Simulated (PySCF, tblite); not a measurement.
# C₄H₁₁BrO₂Si₂: geometry, infrared bands and NMR shifts

Aim: predict the infrared bands and NMR shifts of C₄H₁₁BrO₂Si₂ (`O=C(O)[C@H](C[SiH3])[SiH2]CBr`).

Computed with tblite 0.8.0 and PySCF 2.14.0, with density-fitted response routines of our own, on a single molecule in the gas phase. Atoms count from 0, in the outputs and in this text.

### 1 The molecule as given

20 atoms, charge 0, multiplicity 1; geometry from: force field or distance geometry start.

Bonds of the start (Å): O0–C1 1.27, C1–O2 1.39, C1–C3 1.49, C3–C4 1.52, C4–Si5 1.87, C3–Si6 1.86, Si6–C7 1.85, C7–Br8 1.95, O2–H9 1.02, C3–H10 1.11, C4–H11 1.11, C4–H12 1.11, Si5–H13 1.47, Si5–H14 1.47, Si5–H15 1.45, Si6–H16 1.47, Si6–H17 1.47, C7–H18 1.12, C7–H19 1.10.

### 2 Relaxing the molecule with GFN2-xTB

What the job is given:

```
{"job": {"kind": "relax", "xc": "GFN2-xTB", "basis": "xTB"}, "charge": 0, "multiplicity": 1}
O      0.428700     2.186000    -1.779600
C      0.229700     1.913800    -0.554400
O     -0.361600     2.816700     0.325500
C      0.656400     0.606400     0.010900
C      1.297700    -0.284000    -1.039500
Si     1.752900    -1.870600    -0.152800
Si    -0.755800    -0.383400     0.700400
C     -2.402200     0.071300    -0.004600
Br    -3.361500    -1.613400    -0.239400
H     -0.698300     3.738700     0.039100
H      1.411900     0.694400     0.822200
H      0.587100    -0.498000    -1.870100
H      2.206300     0.211000    -1.438600
H      3.213900    -2.040500    -0.154700
H      1.330300    -1.772200     1.247500
H      1.045900    -3.001700    -0.731400
H     -0.506000    -1.796500     0.369000
H     -0.746100    -0.238200     2.162400
H     -2.978600     0.602900     0.800600
H     -2.356200     0.667800    -0.925200
```

Run with:

```sh
$ OMP_NUM_THREADS=1 python probes_run.py task.json out
```

This one command runs all jobs of the session in turn.

The program printed:

```text
step      E/eV     max force
  0    -810.88343    4.500
  1    -811.15572    5.057
  2    -811.35632    0.925
  3    -811.45590    0.878
  4    -811.70796    1.746
  5    -811.78120    1.093
  6    -811.83953    0.652
  7    -811.87195    0.663
  8    -811.90055    0.567
  9    -811.92461    0.490
 10    -811.95371    0.549
 11    -811.98571    0.662
 12    -812.01819    0.632
 13    -812.04460    0.467
 14    -812.06626    0.396
 15    -812.08615    0.442
 16    -812.10296    0.385
 17    -812.11505    0.239
 18    -812.12417    0.224
 19    -812.13369    0.279
 20    -812.14581    0.309
 21    -812.15836    0.320
 22    -812.16795    0.231
 23    -812.17453    0.229
 24    -812.17940    0.219
 25    -812.18364    0.156
 26    -812.18716    0.130
 27    -812.18979    0.141
 28    -812.19217    0.154
 29    -812.19492    0.109
 30    -812.19774    0.114
 31    -812.20002    0.096
 32    -812.20163    0.116
 33    -812.20288    0.084
 34    -812.20422    0.092
 35    -812.20579    0.104
 36    -812.20751    0.112
 37    -812.20945    0.118
 38    -812.21183    0.120
 39    -812.21482    0.123
 40    -812.21837    0.156
 41    -812.22229    0.214
 42    -812.22645    0.206
 43    -812.23054    0.137
 44    -812.23385    0.118
 45    -812.23621    0.116
 46    -812.23816    0.113
 47    -812.24021    0.095
 48    -812.24226    0.098
 49    -812.24386    0.077
 50    -812.24497    0.096
 51    -812.24583    0.103
 52    -812.24709    0.088
 53    -812.24924    0.089
 54    -812.25070    0.091
 55    -812.25202    0.084
 56    -812.25318    0.065
 57    -812.25452    0.089
 58    -812.25586    0.084
 59    -812.25703    0.069
 60    -812.25804    0.071
 61    -812.25902    0.079
 62    -812.26011    0.108
 63    -812.26138    0.104
 64    -812.26281    0.093
 65    -812.26434    0.109
 66    -812.26561    0.148
 67    -812.26655    0.154
 68    -812.26833    0.099
 69    -812.27026    0.093
 70    -812.27240    0.128
 71    -812.27467    0.148
 72    -812.27691    0.133
 73    -812.27911    0.099
 74    -812.28126    0.092
 75    -812.28268    0.092
 76    -812.28460    0.097
 77    -812.28692    0.102
 78    -812.28886    0.100
 79    -812.28926    0.096
 80    -812.29057    0.066
 81    -812.29094    0.060
 82    -812.29148    0.061
 83    -812.29212    0.063
 84    -812.29282    0.059
 85    -812.29331    0.043
 86    -812.29362    0.034
 87    -812.29387    0.034
 88    -812.29419    0.038
 89    -812.29464    0.062
 90    -812.29522    0.070
 91    -812.29589    0.059
 92    -812.29646    0.055
 93    -812.29686    0.063
 94    -812.29723    0.048
 95    -812.29769    0.051
 96    -812.29811    0.058
 97    -812.29879    0.064
 98    -812.29954    0.066
 99    -812.30026    0.052
100    -812.30081    0.053
101    -812.30132    0.047
102    -812.30189    0.060
103    -812.30220    0.119
104    -812.30288    0.042
105    -812.30328    0.033
106    -812.30364    0.034
107    -812.30402    0.058
108    -812.30445    0.049
109    -812.30498    0.039
110    -812.30552    0.046
111    -812.30602    0.064
112    -812.30673    0.068
113    -812.30786    0.137
114    -812.30944    0.109
115    -812.31090    0.115
116    -812.31276    0.052
117    -812.31353    0.073
118    -812.31453    0.082
119    -812.31567    0.064
120    -812.31725    0.102
121    -812.31896    0.103
122    -812.32020    0.068
123    -812.32097    0.059
124    -812.32158    0.047
125    -812.32206    0.041
126    -812.32253    0.027
127    -812.32270    0.030
128    -812.32293    0.037
129    -812.32324    0.044
130    -812.32371    0.054
131    -812.32422    0.057
132    -812.32460    0.038
133    -812.32485    0.040
134    -812.32507    0.037
135    -812.32524    0.049
136    -812.32547    0.045
137    -812.32567    0.029
138    -812.32599    0.039
139    -812.32625    0.043
140    -812.32671    0.060
141    -812.32712    0.055
142    -812.32746    0.031
143    -812.32769    0.030
144    -812.32796    0.043
145    -812.32830    0.055
146    -812.32871    0.053
147    -812.32919    0.043
148    -812.32978    0.045
149    -812.33053    0.079
150    -812.33149    0.099
151    -812.33244    0.084
152    -812.33307    0.048
153    -812.33348    0.040
154    -812.33378    0.040
155    -812.33407    0.058
156    -812.33438    0.040
157    -812.33477    0.038
158    -812.33492    0.035
159    -812.33514    0.021
160    -812.33525    0.024
161    -812.33538    0.024
162    -812.33550    0.025
163    -812.33562    0.020
164    -812.33572    0.017
165    -812.33580    0.018
166    -812.33588    0.021
167    -812.33598    0.025
168    -812.33608    0.027
169    -812.33621    0.027
170    -812.33635    0.034
171    -812.33650    0.034
172    -812.33665    0.031
173    -812.33678    0.027
174    -812.33689    0.023
175    -812.33699    0.021
176    -812.33708    0.024
177    -812.33716    0.029
178    -812.33726    0.026
179    -812.33736    0.029
180    -812.33745    0.021
181    -812.33752    0.024
182    -812.33758    0.024
183    -812.33766    0.029
184    -812.33775    0.033
185    -812.33785    0.025
186    -812.33794    0.026
187    -812.33802    0.032
188    -812.33814    0.035
189    -812.33828    0.029
190    -812.33849    0.035
191    -812.33872    0.041
192    -812.33898    0.037
193    -812.33918    0.044
194    -812.33944    0.033
195    -812.33973    0.037
196    -812.34010    0.052
197    -812.34067    0.049
198    -812.34131    0.046
199    -812.34158    0.089
200    -812.34178    0.089
201    -812.34226    0.041
202    -812.34251    0.043
203    -812.34286    0.060
204    -812.34321    0.035
205    -812.34349    0.028
206    -812.34379    0.029
207    -812.34401    0.044
208    -812.34414    0.051
209    -812.34431    0.037
210    -812.34448    0.032
211    -812.34464    0.033
212    -812.34479    0.024
213    -812.34491    0.020
214    -812.34499    0.016
215    -812.34507    0.020
216    -812.34514    0.022
217    -812.34523    0.021
218    -812.34534    0.024
219    -812.34552    0.026
220    -812.34576    0.038
221    -812.34603    0.046
222    -812.34630    0.042
223    -812.34654    0.032
224    -812.34676    0.055
225    -812.34697    0.040
226    -812.34722    0.039
227    -812.34753    0.042
228    -812.34797    0.043
229    -812.34846    0.044
230    -812.34889    0.037
231    -812.34918    0.036
232    -812.34938    0.056
233    -812.34962    0.051
234    -812.34993    0.035
235    -812.35041    0.040
236    -812.35058    0.037
237    -812.35076    0.026
238    -812.35089    0.021
239    -812.35100    0.020
240    -812.35108    0.018
241    -812.35112    0.013
242    -812.35115    0.012
243    -812.35117    0.009
```

Step by step: (not every step is listed)

```
step  energy from step 0 (eV)  largest force (eV/Å)
   0                   0.0000                4.4998
   1                  -0.2723                5.0574
   2                  -0.4729                0.9246
   3                  -0.5725                0.8779
   4                  -0.8245                1.7461
   5                  -0.8978                1.0928
   6                  -0.9561                0.6521
   7                  -0.9885                0.6634
   8                  -1.0171                0.5671
  31                  -1.3166                0.0959
  54                  -1.3673                0.0907
  77                  -1.4035                0.1015
 100                  -1.4174                0.0527
 123                  -1.4375                0.0594
 146                  -1.4453                0.0533
 169                  -1.4528                0.0269
 192                  -1.4556                0.0369
 215                  -1.4616                0.0197
 238                  -1.4675                0.0214
 239                  -1.4676                0.0205
 240                  -1.4677                0.0176
 241                  -1.4677                0.0127
 242                  -1.4677                0.0117
 243                  -1.4677                0.0087
```

Distances of close pairs at the start and the end, largest changes first:

```
  bond  before (Å)  after (Å)  change (Å)
 O0–C1       1.271      1.205      -0.065
C3–Si6       1.857      1.919      +0.062
Si6–C7       1.848      1.905      +0.057
 O2–H9       1.022      0.970      -0.052
 C1–O2       1.393      1.345      -0.048
C7–H18       1.124      1.088      -0.036
C4–Si5       1.874      1.902      +0.028
C4–H11       1.114      1.092      -0.022
```

The next job starts from the end point, and lists it.

### 3 Vibrational analysis with GFN2-xTB

What the job is given:

```
{"job": {"kind": "ir", "xc": "GFN2-xTB", "basis": "xTB"}, "charge": 0, "multiplicity": 1}
O     -0.268983     2.316343    -1.153797
C      0.171546     1.992441    -0.079639
O      0.278226     2.865223     0.937539
C      0.579755     0.613695     0.310982
C      1.262813    -0.099380    -0.856049
Si     1.821346    -1.884534    -0.511388
Si    -1.052096    -0.196997     0.912843
C     -2.151851    -0.523297    -0.607725
Br    -3.823370    -1.302579     0.023129
H     -0.036061     3.740966     0.661711
H      1.252358     0.687352     1.165977
H      0.596126    -0.069226    -1.719893
H      2.140549     0.487467    -1.142958
H      2.688510    -2.312605    -1.609540
H      2.552269    -1.922693     0.757080
H      0.653941    -2.768561    -0.433798
H     -0.750764    -1.464142     1.581346
H     -1.772160     0.714124     1.807988
H     -2.415906     0.380593    -1.151724
H     -1.731396    -1.243515    -1.304816
```

The program printed:

```text
mode    cm-1     km/mol
  1      25.1      1.12
  2      33.0      3.21
  3      55.4      0.55
  4      63.8      4.54
  5      86.5      3.77
  6     113.8      1.18
  7     121.6      2.20
  8     166.1      0.72
  9     167.9      0.65
 10     249.8      5.42
 11     267.5      5.61
 12     426.4     33.48
 13     463.1     31.58
 14     510.0     30.16
 15     549.0     15.72
 16     563.7      5.56
 17     566.5    162.39
 18     582.9      9.26
 19     615.1     25.82
 20     649.2     84.43
 21     697.5     27.80
 22     724.2    113.13
 23     731.7    167.08
 24     749.9    108.60
 25     766.0    171.25
 26     770.5    120.75
 27     782.0    244.32
 28     794.5    195.74
 29     804.0    373.40
 30     821.5      7.40
 31     943.6     36.78
 32    1069.4      9.64
 33    1072.9     37.97
 34    1091.8    188.78
 35    1116.2    125.26
 36    1168.1      2.94
 37    1175.5     45.95
 38    1220.8    157.46
 39    1260.3     24.27
 40    1320.0     55.45
 41    1417.0     19.86
 42    1488.4      4.80
 43    1765.0    393.62
 44    2238.0    332.78
 45    2259.4    280.04
 46    2265.3    358.19
 47    2272.0    171.53
 48    2283.1    216.38
 49    2944.7     45.79
 50    2976.9     16.13
 51    2983.4     29.90
 52    3006.1      3.59
 53    3010.2      5.60
 54    3442.1     30.57
```

The strongest bands and the atoms that carry them (share of the mass-weighted mode):

```
cm⁻¹  km/mol                                  atoms
 782   244.3                     H14 42 %, H15 29 %
 794   195.7  H15 28 %, H13 19 %, C4 16 %, Si5 12 %
 804   373.4           H13 26 %, H15 25 %, Si5 13 %
1765   393.6                       C1 63 %, O0 35 %
2238   332.8                               H15 92 %
2259   280.0                               H14 91 %
2265   358.2                               H17 75 %
2283   216.4                               H16 83 %
```

### 4 NMR shieldings: PBE0/pcSseg-1

The job, as its differences from that of step 3:

```diff
@@ -1,2 +1,2 @@
-{"job": {"kind": "ir", "xc": "GFN2-xTB", "basis": "xTB"}, "charge": 0, "multiplicity": 1}
+{"job": {"kind": "nmr", "xc": "PBE0", "basis": "pcSseg-1"}, "charge": 0, "multiplicity": 1}
 O     -0.268983     2.316343    -1.153797
```

With the program's defaults for keys left out, this is: GIAO PBE0/pcSseg-1 NMR shielding, non-relativistic, gas phase.

The program printed:

```text
coarse grid: 78432 points
cycle   1  E = -3461.2643313851  dE = -2.251e-01  |g| = 1.149e+00  |ddm| = 4.092e+00
cycle   2  E = -3460.9630838052  dE =  3.012e-01  |g| = 1.621e+00  |ddm| = 1.801e+00
cycle   3  E = -3461.4051957873  dE = -4.421e-01  |g| = 4.138e-01  |ddm| = 1.427e+00
cycle   4  E = -3461.4323559935  dE = -2.716e-02  |g| = 1.486e-01  |ddm| = 3.444e-01
cycle   5  E = -3461.4360497962  dE = -3.694e-03  |g| = 2.870e-02  |ddm| = 9.722e-02
cycle   6  E = -3461.4361626288  dE = -1.128e-04  |g| = 8.569e-03  |ddm| = 2.277e-02
cycle   7  E = -3461.4361789973  dE = -1.637e-05  |g| = 2.134e-03  |ddm| = 1.013e-02
cycle   8  E = -3461.4361800617  dE = -1.064e-06  |g| = 5.375e-04  |ddm| = 2.508e-03
final grid: 163272 points
cycle   9  E = -3461.4361835695  dE = -1.452e-07  |g| = 7.306e-04  |ddm| = 3.468e-03
cycle  10  E = -3461.4361834115  dE =  1.580e-07  |g| = 1.131e-03  |ddm| = 1.617e-03
cycle  11  E = -3461.4361836902  dE = -2.787e-07  |g| = 1.902e-04  |ddm| = 9.323e-04
cycle  12  E = -3461.4361836968  dE = -6.586e-09  |g| = 2.813e-05  |ddm| = 1.619e-04
cycle  13  E = -3461.4361836970  dE = -1.437e-10  |g| = 1.152e-05  |ddm| = 3.396e-05
converged SCF energy = -3461.4361836970

GIAO shielding tensors (ppm)
atom      isotropic    diamagn.    paramagn.     s11        s22        s33       span
  0 O      -89.127     404.445    -493.572   -341.423   -217.494    291.538    632.961
  1 C        4.504     253.730    -249.226   -100.493     39.308     74.696    175.189
  2 O      122.764     391.242    -268.478    -20.928    134.685    254.536    275.464
  3 C      154.765     255.436    -100.672    142.790    144.861    176.643     33.853
  4 C      178.725     251.374     -72.649    168.705    175.361    192.109     23.404
  5 Si     422.248     879.965    -457.717    393.403    412.400    460.942     67.539
  6 Si     381.066     880.761    -499.696    342.822    371.327    429.048     86.226
  7 C      169.399     252.613     -83.214    150.468    153.455    204.273     53.805
  8 Br    2492.772    3120.279    -627.507   2138.729   2271.698   3067.888    929.159
  9 H       25.666      29.995      -4.329     19.496     22.718     34.783     15.287
 10 H       29.526      33.713      -4.187     24.871     29.552     34.156      9.284
 11 H       30.339      33.297      -2.958     26.691     29.584     34.743      8.052
 12 H       30.569      31.058      -0.489     24.655     29.113     37.940     13.285
 13 H       27.774      28.506      -0.732     24.266     25.072     33.983      9.717
 14 H       27.889      29.292      -1.404     24.420     26.051     33.197      8.777
 15 H       27.618      29.460      -1.842     23.270     28.170     31.413      8.143
 16 H       27.210      30.158      -2.948     23.849     26.821     30.959      7.111
 17 H       27.427      29.518      -2.091     23.035     27.507     31.738      8.703
 18 H       28.753      30.764      -2.011     20.543     28.760     36.956     16.413
 19 H       28.892      31.487      -2.595     21.065     28.702     36.909     15.844
```

Wall time 2.4 min (1 thread of Intel Xeon at 2.50GHz, shared host); peak memory 1.1 GiB.

Shifts follow as δ = σ(reference) − σ, with reference shieldings (ppm) from runs at the same level and on the same kind of geometry: ¹H TMS 31.72, ¹³C TMS 186.9, ²⁹Si TMS 349.2, ¹⁷O H2O 336.1, ⁷⁹Br HBr 2622. The references are single molecules in the gas phase, so shifts against H2O, NH3, PH3, H3PO4 or CFCl3 are not on the usual liquid scales and can be off by tens of ppm. Atoms listed in one row are averaged.

```
        atoms                                          environment  σ (ppm)  δ (ppm)  δ scaled to CDCl3
           C1                               carboxylic acid carbon      4.5    182.4              176.1
           C3                 sp3 CH bonded to Si, α to a carbonyl    154.8     32.2               29.5
           C7                          sp3 CH2 bonded to Br and Si    169.4     17.5                0.3
           C4                                 sp3 CH2 bonded to Si    178.7      8.2                6.1
           H9                  hydrogen on an acid hydroxyl oxygen    25.67     6.05                  –
          H16                  hydrogen on a silicon bonded to 2 C    27.21     4.51                  –
          H17                  hydrogen on a silicon bonded to 2 C    27.43     4.29                  –
H13, H14, H15                    hydrogen on a silicon bonded to C    27.76     3.96                  –
          H18           hydrogen on an sp3 CH2 bonded to Br and Si    28.75     2.96               2.90
          H19           hydrogen on an sp3 CH2 bonded to Br and Si    28.89     2.82               2.77
          H10  hydrogen on an sp3 CH bonded to Si, α to a carbonyl    29.53     2.19               2.17
          H11                  hydrogen on an sp3 CH2 bonded to Si    30.34     1.38               1.40
          H12                  hydrogen on an sp3 CH2 bonded to Si    30.57     1.15               1.19
           O0                                      carbonyl oxygen    -89.1    425.2                  –
           O2                                 acid hydroxyl oxygen    122.8    213.3                  –
          Si6                           silicon bonded to 2 C, 2 H    381.1    -31.9                  –
          Si5                             silicon bonded to C, 3 H    422.2    -73.1                  –
          Br8                                  bromine bonded to C     2493      129                  –
```

The scaled column applies a straight-line fit of computed shieldings to shifts measured in CDCl3, with any fitted terms for Cl, Br or S neighbours (root-mean-square error 0.16 ppm for H, 1.9 ppm for C).

Charges from the same density, by scheme (e):

```
atoms  Mulliken    IAO  Hirshfeld  ESP fit
   O0     -0.41  -0.48      -0.27    -0.58
   C1      0.48   0.53       0.21     0.73
   O2     -0.37  -0.49      -0.17    -0.65
   C3     -0.56  -0.42      -0.12    -0.13
   C4     -0.47  -0.53      -0.16    -0.27
  Si5      0.49   0.59       0.32     0.32
  Si6      0.67   0.77       0.33     0.43
   C7     -0.50  -0.58      -0.14    -0.74
  Br8     -0.18  -0.05      -0.05    -0.06
```

Mayer bond orders: O0–C1 1.94, C1–O2 1.13, C1–C3 0.96, C3–C4 1.00, C4–Si5 0.91, C3–Si6 0.80, Si6–C7 0.85, C7–Br8 0.99.

### 5 Results

```
                                                              quantity                                                     value
                             strongest single infrared mode (GFN2-xTB)                                     1765 cm⁻¹, 394 km/mol
                                          zero-point energy (GFN2-xTB)                                             85.4 kcal/mol
                                ¹³C shifts against TMS (PBE0/pcSseg-1)                                182.4, 32.2, 17.5, 8.2 ppm
¹H shifts against TMS (PBE0/pcSseg-1, means over atoms taken as alike)  6.05, 4.51, 4.29, 3.96, 2.96, 2.82, 2.19, 1.38, 1.15 ppm
                                ¹⁷O shifts against H2O (PBE0/pcSseg-1)                                          425.2, 213.3 ppm
                               ²⁹Si shifts against TMS (PBE0/pcSseg-1)                                          -31.9, -73.1 ppm
                               ⁷⁹Br shifts against HBr (PBE0/pcSseg-1)                                                   129 ppm
```

**Reading.** The optimisation took 243 steps and gained 1.468 eV; among the close pairs (by a distance rule), O0–C1 changed most, from 1.271 to 1.205 Å. All 54 modes are real, so the xTB geometry is a minimum. The strongest single mode, at 1765 cm⁻¹, moves mainly C1 and O0. Unscaled tight-binding wavenumbers are off by several per cent, some by more. Its intensities can rank the bands wrongly. C7 stands next to heavy halogen, whose spin-orbit shielding this run leaves out, so the computed shift lies too far downfield, most of all for carbon beside Br or I. At PBE0/pcSseg-1: The widest tensor belongs to Br8: span 929 ppm, with a paramagnetic part of -628 ppm. Spin-orbit coupling is left out, which matters for shieldings and couplings at and beside the heavy atoms.
